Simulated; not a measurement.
This script for the interaction energy of a dimer with the counterpoise correction of H₃IOSi, SMILES O[SiH2]I with the Python package of the program (0.2.0) holds a mistake.

`dimer_h3iosi.py`
```python
import dft as az

FIRST = [
    ("O", (-1.314, -0.1672, -0.03)),
    ("Si", (0.2052, 0.3021, 0.2664)),
    ("I", (1.5891, -1.1262, -1.1283)),
    ("H", (-1.4031, -0.8254, -0.6919)),
    ("H", (0.4161, 1.718, -0.115)),
    ("H", (0.5068, 0.0989, 1.699)),
]
SECOND = [
    ("O", (-1.0171, 2.625, -3.808)),
    ("Si", (-1.5296, 2.2891, -2.3112)),
    ("I", (-3.4838, 3.6944, -1.9844)),
    ("H", (-1.56, 3.2199, -4.2883)),
    ("H", (-1.9183, 0.8655, -2.1813)),
    ("H", (-0.4641, 2.6276, -1.3443)),
]

def energy(atoms, ghosts=()):
    molecule = az.Crystal.molecule()
    for symbol, xyz in atoms:
        molecule = molecule.atom(symbol, xyz)
    calc = (
        molecule.calculation()
        .basis(gaussian="def2-SVP")
        .correlation("mp2")
    )
    deck = calc.input()
    if ghosts:
        deck = deck.set(az.key.basis.gaussian.ghost_atoms, [{"symbol": s, "position_ang": list(xyz)} for s, xyz in ghosts])
    return az.Session.from_dict(deck).plan().execute().report()["free_energy_ev"]


def main() -> None:
    both = energy(FIRST + SECOND)
    alone = energy(FIRST) + energy(SECOND)
    ghosted = energy(FIRST, SECOND) + energy(SECOND, FIRST)
    print(f"dimer {both:.6f} eV")
    print(f"interaction, uncorrected   {96.485332 * (both - alone):8.3f} kJ/mol")
    print(f"interaction, counterpoise  {96.485332 * (both - ghosted):8.3f} kJ/mol")
    print(f"basis-set superposition    {96.485332 * (alone - ghosted):8.3f} kJ/mol")


if __name__ == "__main__":
    main()
```

```console
$ python dimer_h3iosi.py
Traceback (most recent call last):
  File "dimer_h3iosi.py", line 46, in <module>
    main()
    ~~~~^^
  File "dimer_h3iosi.py", line 36, in main
    both = energy(FIRST + SECOND)
  File "dimer_h3iosi.py", line 32, in energy
    return az.Session.from_dict(deck).plan().execute().report()["free_energy_ev"]
           ~~~~~~~~~~~~~~~~~~~~~~~~~~~~~~~~~~~~~~~~~~~~~~~~~~^^
TypeError: 'dict' object is not callable
$ echo $?
1
```

Why does it end like this?

The fault: report is a dict, not a method. Mended:

```diff
--- before
+++ after
@@ -31,3 +31,3 @@
         deck = deck.set(az.key.basis.gaussian.ghost_atoms, [{"symbol": s, "position_ang": list(xyz)} for s, xyz in ghosts])
-    return az.Session.from_dict(deck).plan().execute().report()["free_energy_ev"]
+    return az.Session.from_dict(deck).plan().execute().report["free_energy_ev"]
```

The mended script runs so:

```console
$ python dimer_h3iosi.py
dimer -36056.102676 eV
interaction, uncorrected     18.035 kJ/mol
interaction, counterpoise    30.854 kJ/mol
basis-set superposition      12.819 kJ/mol
```

Total energies depend on the basis set; only differences at equal settings carry meaning. The dimer is a generated trial pose of unrelaxed monomers, not a minimum, so the figure is no binding energy, and the basis set is small. def2 sets replace the cores of elements past krypton by effective core potentials. It ran for 12 s on 1 thread of AMD EPYC 9B14 (Zen 4), with other jobs on the host, peak memory 0.44 GiB.
